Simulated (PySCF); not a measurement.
# [Hf(HCN)6]4+: forces at shaken geometries

Aim: move all atoms of relaxed [Hf(HCN)6]4+ at random and read energies and forces. The species was built from a template and needn't be a known compound.

Method: BP86, Hf def2-SVP with ECP60, N def2-SVP, C def2-SVP, H def2-SVP; scalar-relativistic core potentials, no spin–orbit coupling; program: PySCF 2.14.0.

5 further runs of the same task are left out: 2 for a known fault of the program, 3 that didn't finish. Runs told in other sessions of the task aren't counted.

### 1 The system as given

19 atoms, charge 4, spin multiplicity 1.

Bond lengths: Hf1–N2 2.238 Å, Hf1–N5 2.238 Å, Hf1–N8 2.238 Å, Hf1–N11 2.238 Å, Hf1–N14 2.238 Å, Hf1–N17 2.238 Å, N2–C3 1.171 Å, C3–H4 1.113 Å, N5–C6 1.171 Å, C6–H7 1.113 Å, N8–C9 1.171 Å, C9–H10 1.113 Å, N11–C12 1.171 Å, C12–H13 1.113 Å, N14–C15 1.171 Å, C15–H16 1.113 Å, N17–C18 1.171 Å, C18–H19 1.113 Å. Angles: N2–Hf1–N5 180.0°, N2–Hf1–N8 90.0°, N2–Hf1–N11 90.0°, N2–Hf1–N14 90.0°, N2–Hf1–N17 90.0°, N5–Hf1–N8 90.0°, N5–Hf1–N11 90.0°, N5–Hf1–N14 90.0°, N5–Hf1–N17 90.0°, N8–Hf1–N11 90.0°, N8–Hf1–N14 180.0°, N8–Hf1–N17 90.0°, N11–Hf1–N14 90.0°, N11–Hf1–N17 180.0°, N14–Hf1–N17 90.0°, Hf1–N2–C3 180.0°, N2–C3–H4 180.0°, Hf1–N5–C6 180.0° and more.

Geometry (Å):

```xyz
19
C6H6HfN6
Hf    0.00000    0.00000    0.00000
N     0.00000    0.00000    2.23792
C     0.00000    0.00000    3.40875
H     0.00000    0.00000    4.52179
N     0.00000    0.00000   -2.23792
C     0.00000    0.00000   -3.40875
H     0.00000    0.00000   -4.52179
N     2.23792    0.00000    0.00000
C     3.40875    0.00000    0.00000
H     4.52179    0.00000    0.00000
N     0.00000    2.23792    0.00000
C     0.00000    3.40875    0.00000
H     0.00000    4.52179    0.00000
N    -2.23792    0.00000    0.00000
C    -3.40875    0.00000    0.00000
H    -4.52179    0.00000    0.00000
N     0.00000   -2.23792    0.00000
C     0.00000   -3.40875    0.00000
H     0.00000   -4.52179    0.00000
```

Formal oxidation states: Hf +4. An earlier session relaxed this geometry at BP86, Hf def2-SVP with ECP60, N def2-SVP, C def2-SVP, H def2-SVP (singlet, point group Oh).

Its energy there is -606.735811 Eh.

### 2 Atoms moved at random, σ = 0.15 Å

The input, run.py (the lines that set the calculation):

```python
mol = gto.M(atom='''
Hf    -0.04269    -0.25510     0.26675
N      0.00191    -0.11437     1.92711
C      0.12289     0.05174     3.43708
H     -0.05530    -0.03969     4.56791
N      0.14976    -0.15683    -2.36465
C     -0.05579     0.06949    -3.60690
H     -0.02294    -0.03931    -4.28385
N      2.58539     0.02507     0.00755
C      3.37507    -0.04732     0.03662
H      4.53673    -0.11559    -0.25833
N      0.00737     2.36458     0.14694
C      0.09682     3.39115    -0.11803
H      0.10090     4.59348    -0.18966
N     -2.27495     0.12408    -0.01899
C     -3.49326     0.12102     0.28241
H     -4.55462     0.00332     0.02358
N     -0.23640    -2.35910     0.07205
C     -0.15067    -3.31570     0.14561
H     -0.09020    -4.30091    -0.07320''',
    basis={'Hf': 'def2-SVP', 'N': 'def2-SVP', 'C': 'def2-SVP', 'H': 'def2-SVP'},
    ecp={'Hf': 'def2-SVP'},
    charge=4, spin=0)
mf = dft.RKS(mol, xc='B88,P86')
mf.grids.atom_grid = (50, 194)
mf = mf.density_fit()  # fitting sets: Hf def2-universal-JKFIT, N def2-universal-JKFIT, C def2-universal-JKFIT, H def2-universal-JKFIT
mf.conv_tol = 1e-08; mf.max_cycle = 55
mf.kernel(dm0)  # dm0: the density of the relaxed state
```

Command:

```bash
$ OMP_NUM_THREADS=4 python run.py
```

Log:

```text
init E= -605.027862107009
  HOMO = -0.971619108533038  LUMO = -0.9634565511946  gap/eV = 0.22211
cycle= 1 E= -600.593783146772  delta_E= 4.43  |g|= 3.08  |ddm|= 3.59
  HOMO = -0.769554082842998  LUMO = -0.758951415860662  gap/eV = 0.28851
cycle= 2 E= -552.667774450712  delta_E= 47.9  |g|= 8.57  |ddm|= 11.4
  HOMO = -0.761359275377076  LUMO = -0.755589626369438  gap/eV = 0.15700
cycle= 3 E= -593.08964353408  delta_E= -40.4  |g|= 5.07  |ddm|= 11.2
  HOMO = -0.704339420132808  LUMO = -0.702492251167544  gap/eV = 0.05026
cycle= 4 E= -593.55269058496  delta_E= -0.463  |g|= 3.69  |ddm|= 5.96
  HOMO = -0.794255739845726  LUMO = -0.713679139509138  gap/eV = 2.19260
cycle= 5 E= -597.798932147304  delta_E= -4.25  |g|= 3.21  |ddm|= 5.06
  HOMO = -0.85642961566218  LUMO = -0.727929322080362  gap/eV = 3.49667
cycle= 6 E= -604.155847757022  delta_E= -6.36  |g|= 1.85  |ddm|= 3.29
  HOMO = -0.800456301762427  LUMO = -0.779905132515942  gap/eV = 0.55923
cycle= 7 E= -604.198244812714  delta_E= -0.0424  |g|= 1.99  |ddm|= 2.36
  HOMO = -0.82586479858945  LUMO = -0.808565380170026  gap/eV = 0.47074
cycle= 8 E= -600.452765305558  delta_E= 3.75  |g|= 2.73  |ddm|= 2.74
  HOMO = -0.865518045362429  LUMO = -0.788111402492706  gap/eV = 2.10634
cycle= 9 E= -604.992326686768  delta_E= -4.54  |g|= 0.697  |ddm|= 2.59
  HOMO = -0.855859311965054  LUMO = -0.833435109780181  gap/eV = 0.61019
cycle= 10 E= -604.998573772247  delta_E= -0.00625  |g|= 0.812  |ddm|= 0.944
  HOMO = -0.845411002245633  LUMO = -0.841047818398721  gap/eV = 0.11873
cycle= 11 E= -604.079008781256  delta_E= 0.92  |g|= 1.74  |ddm|= 1.67
  HOMO = -0.855784312404319  LUMO = -0.84587734272396  gap/eV = 0.26958
cycle= 12 E= -600.478905441314  delta_E=  3.6  |g|= 2.82  |ddm|= 1.58
  HOMO = -0.870541510170307  LUMO = -0.841062443804568  gap/eV = 0.80217
cycle= 13 E= -599.826805002702  delta_E= 0.652  |g|= 2.63  |ddm|= 0.439
  HOMO = -0.861152629738888  LUMO = -0.853570691301317  gap/eV = 0.20632
cycle= 14 E= -605.12613328176  delta_E= -5.3  |g|= 0.261  |ddm|=  2.5
  HOMO = -0.854810823514533  LUMO = -0.850785792053258  gap/eV = 0.10953
cycle= 15 E= -604.129917900672  delta_E= 0.996  |g|= 1.74  |ddm|= 1.28
  HOMO = -0.861281863378857  LUMO = -0.854214240460329  gap/eV = 0.19232
cycle= 16 E= -605.119397494816  delta_E= -0.989  |g|= 0.286  |ddm|= 1.25
  HOMO = -0.864874795852781  LUMO = -0.849164269071798  gap/eV = 0.42751
cycle= 17 E= -605.147725278952  delta_E= -0.0283  |g|= 0.0953  |ddm|= 0.422
  HOMO = -0.857788220887953  LUMO = -0.847096729437886  gap/eV = 0.29093
cycle= 18 E= -605.148743973581  delta_E= -0.00102  |g|= 0.0615  |ddm|= 0.228
  HOMO = -0.862278000716229  LUMO = -0.848421519109166  gap/eV = 0.37705
cycle= 19 E= -605.150430611628  delta_E= -0.00169  |g|= 0.0212  |ddm|= 0.151
  HOMO = -0.861006709955627  LUMO = -0.848021898292814  gap/eV = 0.35333
cycle= 20 E= -605.150594960613  delta_E= -0.000164  |g|= 0.00651  |ddm|= 0.0343
  HOMO = -0.861304246186367  LUMO = -0.848169927984647  gap/eV = 0.35740
cycle= 21 E= -605.150580502069  delta_E= 1.45e-05  |g|= 0.00872  |ddm|= 0.0109
  HOMO = -0.861029362059555  LUMO = -0.848248128152495  gap/eV = 0.34780
cycle= 22 E= -605.150605437148  delta_E= -2.49e-05  |g|= 0.00174  |ddm|= 0.0143
  HOMO = -0.861028789330528  LUMO = -0.84819160216565  gap/eV = 0.34932
cycle= 23 E= -605.150606780312  delta_E= -1.34e-06  |g|= 0.00052  |ddm|= 0.00216
  HOMO = -0.8610291829168  LUMO = -0.848187726592253  gap/eV = 0.34943
cycle= 24 E= -605.150606804697  delta_E= -2.44e-08  |g|= 0.000478  |ddm|= 0.000372
  HOMO = -0.861046853076227  LUMO = -0.84816807710028  gap/eV = 0.35045
cycle= 25 E= -605.150606917587  delta_E= -1.13e-07  |g|= 0.000236  |ddm|= 0.00127
  HOMO = -0.86104555692672  LUMO = -0.848173232773776  gap/eV = 0.35027
cycle= 26 E= -605.15060691001  delta_E= 7.58e-09  |g|= 0.000107  |ddm|= 0.00021
  HOMO = -0.861042537615219  LUMO = -0.848175727034943  gap/eV = 0.35012
cycle= 27 E= -605.150606916475  delta_E= -6.47e-09  |g|= 1.24e-05  |ddm|= 0.000196
  HOMO = -0.861036887812771  LUMO = -0.848180166988215  gap/eV = 0.34985
Extra cycle  E= -605.150606902187  delta_E= 1.43e-08  |g|= 0.000164  |ddm|= 0.000346
converged SCF energy = -605.150606902187
```

Wall time 24 s (4 threads of Intel Xeon 6975P-C (Granite Rapids), shared host).

It gives: E = -605.150607 Eh (+43.136 eV from the relaxed state), HOMO -23.43 eV, LUMO -23.08 eV, Mulliken charge on Hf1 +1.42 e, largest force component 165.517 eV/Å. The gap is small, and the closed shell wasn't tested for a lower spin-broken solution.

```
atom        Fx       Fy  Fz (eV/Å)
 Hf1     0.391    2.463    -19.288
  N2     1.645    2.768     28.670
  C3    -1.351   -1.480    -11.022
  H4     0.264    0.154      0.194
  N5    -2.021    2.079     -7.872
  C6    -0.154    5.687     63.124
  H7     2.065   -7.800    -54.452
  N8  -164.360   13.949     -4.153
  C9   165.517  -14.413      3.009
 H10    -2.597    0.087      1.450
 N11    -1.233  -18.414      3.801
 C12     1.113   19.607     -3.608
 H13     0.144   -2.587     -0.201
 N14    -5.882   -0.286      2.878
 C15     7.352   -0.152     -3.152
 H16    -0.944    0.157      0.557
 N17    -3.908   46.683     -2.358
 C18     3.645  -44.282      2.482
 H19     0.313   -4.219     -0.059
```

### 3 Atoms moved at random, σ = 0.15 Å

The input, run.py (the lines that set the calculation):

```python
mol = gto.M(atom='''
Hf     0.21727    -0.03818     0.13530
N      0.10642    -0.08551     2.23780
C     -0.21641     0.44488     3.05906
H      0.10289    -0.05894     4.70433
N     -0.19810    -0.22877    -2.25827
C     -0.08649    -0.11175    -3.51090
H     -0.06282    -0.06461    -4.46078
N      2.31376     0.26097     0.02935
C      3.30482    -0.32034     0.11241
H      4.23976    -0.31519     0.02016
N      0.29385     2.41393    -0.00964
C     -0.13799     3.42743    -0.16174
H      0.04542     4.66556     0.05630
N     -2.20839    -0.04203     0.10528
C     -3.66288     0.09385    -0.08993
H     -4.25763    -0.15038     0.18867
N      0.20329    -1.95195    -0.16672
C     -0.05278    -3.54508    -0.01472
H      0.05602    -4.39388     0.02401''',
    basis={'Hf': 'def2-SVP', 'N': 'def2-SVP', 'C': 'def2-SVP', 'H': 'def2-SVP'},
    ecp={'Hf': 'def2-SVP'},
    charge=4, spin=0)
mf = dft.RKS(mol, xc='B88,P86')
mf.grids.atom_grid = (50, 194)
mf = mf.density_fit()  # fitting sets: Hf def2-universal-JKFIT, N def2-universal-JKFIT, C def2-universal-JKFIT, H def2-universal-JKFIT
mf.conv_tol = 1e-08; mf.max_cycle = 55
mf.kernel(dm0)  # dm0: the density of the relaxed state
```

Command:

```bash
$ OMP_NUM_THREADS=4 python run.py
```

Log:

```text
init E= -602.483874514106
  HOMO = -1.26766781395995  LUMO = -1.25150833308412  gap/eV = 0.43972
cycle= 1 E= -603.537647054957  delta_E= -1.05  |g|= 2.64  |ddm|= 3.31
  HOMO = -0.52463000357915  LUMO = -0.492419978093982  gap/eV = 0.87648
cycle= 2 E= -570.574149755309  delta_E=   33  |g|= 7.83  |ddm|= 13.5
  HOMO = -0.729577557859821  LUMO = -0.724341985427165  gap/eV = 0.14247
cycle= 3 E= -596.674663744908  delta_E= -26.1  |g|= 4.35  |ddm|=   13
  HOMO = -0.812173687193  LUMO = -0.802295086253187  gap/eV = 0.26881
cycle= 4 E= -598.888661489938  delta_E= -2.21  |g|= 3.26  |ddm|= 5.12
  HOMO = -0.820406147013996  LUMO = -0.790315882876868  gap/eV = 0.81880
cycle= 5 E= -604.655290700367  delta_E= -5.77  |g|= 2.09  |ddm|= 3.71
  HOMO = -0.823865673052444  LUMO = -0.766326080399196  gap/eV = 1.56573
cycle= 6 E= -604.72998531191  delta_E= -0.0747  |g|= 1.97  |ddm|= 1.91
  HOMO = -0.840486729373414  LUMO = -0.802052680340862  gap/eV = 1.04584
cycle= 7 E= -604.777718276192  delta_E= -0.0477  |g|= 1.92  |ddm|= 2.05
  HOMO = -0.833500271745769  LUMO = -0.789656553078728  gap/eV = 1.19305
cycle= 8 E= -605.573220363969  delta_E= -0.796  |g|= 0.847  |ddm|= 0.961
  HOMO = -0.835952448186027  LUMO = -0.791605608037356  gap/eV = 1.20674
cycle= 9 E= -605.602157963275  delta_E= -0.0289  |g|= 0.774  |ddm|= 0.53
  HOMO = -0.845019306768186  LUMO = -0.808197476832292  gap/eV = 1.00197
cycle= 10 E= -605.69426711595  delta_E= -0.0921  |g|= 0.429  |ddm|= 0.386
  HOMO = -0.847467780267349  LUMO = -0.804336015011739  gap/eV = 1.17368
cycle= 11 E= -605.728144332383  delta_E= -0.0339  |g|= 0.255  |ddm|= 0.313
  HOMO = -0.849463587871778  LUMO = -0.801581269517915  gap/eV = 1.30294
cycle= 12 E= -605.738946263753  delta_E= -0.0108  |g|= 0.162  |ddm|= 0.203
  HOMO = -0.850950788407017  LUMO = -0.801768631425227  gap/eV = 1.33831
cycle= 13 E= -605.744423240549  delta_E= -0.00548  |g|= 0.0603  |ddm|= 0.124
  HOMO = -0.850453860910467  LUMO = -0.803567258738375  gap/eV = 1.27585
cycle= 14 E= -605.745123270096  delta_E= -0.0007  |g|= 0.0296  |ddm|= 0.0568
  HOMO = -0.850082276453195  LUMO = -0.803720848400891  gap/eV = 1.26156
cycle= 15 E= -605.745347131291  delta_E= -0.000224  |g|= 0.00406  |ddm|= 0.0235
  HOMO = -0.850200480906029  LUMO = -0.803284732845938  gap/eV = 1.27664
cycle= 16 E= -605.745350545713  delta_E= -3.41e-06  |g|= 0.0025  |ddm|= 0.00631
  HOMO = -0.850110447058891  LUMO = -0.803415563775028  gap/eV = 1.27063
cycle= 17 E= -605.745351808386  delta_E= -1.26e-06  |g|= 0.00131  |ddm|= 0.00283
  HOMO = -0.850152938388426  LUMO = -0.80341237135103  gap/eV = 1.27188
cycle= 18 E= -605.74535234805  delta_E= -5.4e-07  |g|= 0.000246  |ddm|= 0.00112
  HOMO = -0.850171253611075  LUMO = -0.803377885035937  gap/eV = 1.27331
cycle= 19 E= -605.745352314789  delta_E= 3.33e-08  |g|= 0.000297  |ddm|= 0.000535
  HOMO = -0.8501645550984  LUMO = -0.803390093426375  gap/eV = 1.27280
cycle= 20 E= -605.745352344453  delta_E= -2.97e-08  |g|= 0.000306  |ddm|= 0.000358
  HOMO = -0.850157785128183  LUMO = -0.803398540475877  gap/eV = 1.27238
cycle= 21 E= -605.745352365051  delta_E= -2.06e-08  |g|= 9.24e-05  |ddm|= 0.000251
  HOMO = -0.850159298386629  LUMO = -0.803395958642309  gap/eV = 1.27250
cycle= 22 E= -605.745352367278  delta_E= -2.23e-09  |g|= 2.58e-05  |ddm|= 8.71e-05
  HOMO = -0.850160640157154  LUMO = -0.803398868489686  gap/eV = 1.27245
Extra cycle  E= -605.745352360721  delta_E= 6.56e-09  |g|= 0.000164  |ddm|= 0.000119
converged SCF energy = -605.745352360721
```

It took 22 s on 4 threads of Intel Xeon 6975P-C (Granite Rapids), shared host.

It gives: E = -605.745352 Eh (+26.952 eV from the relaxed state), HOMO -23.13 eV, LUMO -21.86 eV, Mulliken charge on Hf1 +1.54 e, largest force component 57.375 eV/Å. 

```
atom       Fx       Fy  Fz (eV/Å)
 Hf1   -2.556    4.897     -2.337
  N2    7.800  -12.865    -22.410
  C3   -6.892   11.333     26.949
  H4   -1.107    1.773     -2.862
  N5    1.315    1.311     -7.360
  C6   -1.196   -1.373     16.662
  H7    0.254    0.465     -8.513
  N8   -2.066   -0.339      0.205
  C9   -5.869    1.249      0.277
 H10    9.662   -1.226     -0.520
 N11    1.907   -9.800      0.692
 C12   -0.954   11.790      0.392
 H13   -1.295   -2.913     -1.060
 N14  -12.416    1.648     -2.024
 C15   57.375   15.434    -17.174
 H16  -44.030  -17.013     19.374
 N17   -2.192  -16.861      1.029
 C18    0.184   31.572     -2.138
 H19    2.078  -19.084      0.820
```

### 4 Atoms moved at random, σ = 0.06 Å

The input, run.py (the lines that set the calculation):

```python
mol = gto.M(atom='''
Hf    -0.07486     0.04402    -0.05703
N     -0.05209     0.10256     2.08412
C     -0.09588     0.00699     3.37671
H     -0.07759    -0.02647     4.64595
N     -0.05645    -0.07931    -2.17333
C     -0.03577    -0.00426    -3.47713
H     -0.04174    -0.03333    -4.40467
N      2.26188     0.08115     0.06295
C      3.46317    -0.00948    -0.00339
H      4.62892    -0.11534    -0.07590
N     -0.00237     2.18551     0.00635
C     -0.03999     3.49373     0.10346
H      0.00869     4.49969     0.01644
N     -2.25860    -0.02675     0.00635
C     -3.31221     0.04962     0.03724
H     -4.53998     0.01775    -0.01028
N      0.05719    -2.19100    -0.04708
C      0.09937    -3.48830    -0.01335
H      0.06833    -4.50676    -0.07740''',
    basis={'Hf': 'def2-SVP', 'N': 'def2-SVP', 'C': 'def2-SVP', 'H': 'def2-SVP'},
    ecp={'Hf': 'def2-SVP'},
    charge=4, spin=0)
mf = dft.RKS(mol, xc='B88,P86')
mf.grids.atom_grid = (50, 194)
mf = mf.density_fit()  # fitting sets: Hf def2-universal-JKFIT, N def2-universal-JKFIT, C def2-universal-JKFIT, H def2-universal-JKFIT
mf.conv_tol = 1e-08; mf.max_cycle = 55
mf.kernel(dm0)  # dm0: the density of the relaxed state
```

Command:

```bash
$ OMP_NUM_THREADS=4 python run.py
```

Log:

```text
init E= -605.796357290271
  HOMO = -1.01163111319072  LUMO = -0.882555051706038  gap/eV = 3.51234
cycle= 1 E= -606.26523239941  delta_E= -0.469  |g|= 0.956  |ddm|= 1.21
  HOMO = -0.76592109415394  LUMO = -0.653032515908651  gap/eV = 3.07185
cycle= 2 E= -601.629372297772  delta_E= 4.64  |g|= 4.22  |ddm|= 3.21
  HOMO = -0.843864586250256  LUMO = -0.72471573577249  gap/eV = 3.24221
cycle= 3 E= -606.439672764618  delta_E= -4.81  |g|= 0.485  |ddm|= 2.78
  HOMO = -0.866314583107116  LUMO = -0.723215685096383  gap/eV = 3.89392
cycle= 4 E= -606.476587772191  delta_E= -0.0369  |g|= 0.349  |ddm|= 0.567
  HOMO = -0.875270119856974  LUMO = -0.734706105417184  gap/eV = 3.82494
cycle= 5 E= -606.495616273097  delta_E= -0.019  |g|= 0.214  |ddm|= 0.318
  HOMO = -0.87379478676605  LUMO = -0.738362475552173  gap/eV = 3.68530
cycle= 6 E= -606.504694041418  delta_E= -0.00908  |g|= 0.0754  |ddm|= 0.166
  HOMO = -0.872034485642744  LUMO = -0.735815170342978  gap/eV = 3.70672
cycle= 7 E= -606.505960963774  delta_E= -0.00127  |g|= 0.0226  |ddm|= 0.0591
  HOMO = -0.871662608201315  LUMO = -0.73470568338179  gap/eV = 3.72679
cycle= 8 E= -606.506048686562  delta_E= -8.77e-05  |g|= 0.0132  |ddm|= 0.0221
  HOMO = -0.871465018123625  LUMO = -0.73460452830686  gap/eV = 3.72416
cycle= 9 E= -606.506080896765  delta_E= -3.22e-05  |g|= 0.00586  |ddm|= 0.0102
  HOMO = -0.87141987867648  LUMO = -0.734689823556762  gap/eV = 3.72061
cycle= 10 E= -606.506088369379  delta_E= -7.47e-06  |g|= 0.00213  |ddm|= 0.00448
  HOMO = -0.871444058418103  LUMO = -0.734703134749387  gap/eV = 3.72091
cycle= 11 E= -606.506089058463  delta_E= -6.89e-07  |g|= 0.00146  |ddm|= 0.00181
  HOMO = -0.871424863320547  LUMO = -0.734694360328224  gap/eV = 3.72063
cycle= 12 E= -606.506089460253  delta_E= -4.02e-07  |g|= 0.000457  |ddm|= 0.00111
  HOMO = -0.871415001993664  LUMO = -0.734687012954305  gap/eV = 3.72056
cycle= 13 E= -606.506089466232  delta_E= -5.98e-09  |g|= 0.000456  |ddm|= 0.000515
  HOMO = -0.871421437712057  LUMO = -0.734687211068877  gap/eV = 3.72073
cycle= 14 E= -606.506089508922  delta_E= -4.27e-08  |g|= 0.000146  |ddm|= 0.000342
  HOMO = -0.871421607095272  LUMO = -0.734684121550445  gap/eV = 3.72082
cycle= 15 E= -606.506089513627  delta_E= -4.71e-09  |g|= 5.57e-05  |ddm|= 0.000135
  HOMO = -0.871422134247066  LUMO = -0.734689230273477  gap/eV = 3.72069
Extra cycle  E= -606.506089500323  delta_E= 1.33e-08  |g|= 0.00024  |ddm|= 0.000197
converged SCF energy = -606.506089500323
```

It took 16 s on 4 threads of Intel Xeon 6975P-C (Granite Rapids), shared host.

It gives: E = -606.506090 Eh (+6.251 eV from the relaxed state), HOMO -23.71 eV, LUMO -19.99 eV, Mulliken charge on Hf1 +1.69 e, largest force component 22.256 eV/Å. 

```
atom       Fx       Fy  Fz (eV/Å)
 Hf1    1.550   -0.914      0.750
  N2   -0.470   -0.917     10.478
  C3    0.509    0.755     -6.305
  H4   -0.093    0.044     -3.032
  N5    0.195    0.849    -11.894
  C6   -0.176   -0.610     20.991
  H7   -0.019   -0.181    -10.723
  N8    3.140   -0.408     -0.445
  C9   -2.117    0.130      0.135
 H10   -1.646    0.208      0.149
 N11   -0.503   11.490      0.889
 C12    0.352  -15.182     -0.895
 H13    0.105    4.752     -0.112
 N14   18.639   -0.985     -0.452
 C15  -22.256    0.791      0.173
 H16    2.839    0.250      0.247
 N17    0.339  -10.110      0.426
 C18   -0.392   14.121     -0.283
 H19    0.003   -4.084     -0.099
```

### 5 Results

| σ (Å) | energy rise (eV) | harmonic estimate −½ F·u (eV) | largest force component (eV/Å) |
| --- | --- | --- | --- |
| 0.15 | 43.136 | 57.631 | 165.52 |
| 0.15 | 26.952 | 19.313 | 57.37 |
| 0.06 | 6.251 | 6.114 | 22.26 |

Every displacement raises the energy. The largest moves cost over 1 eV, far outside the harmonic range, so agreement there can come from errors that cancel between squeezed and stretched bonds. The bases are small and lack diffuse functions. Spin–orbit coupling is left out.
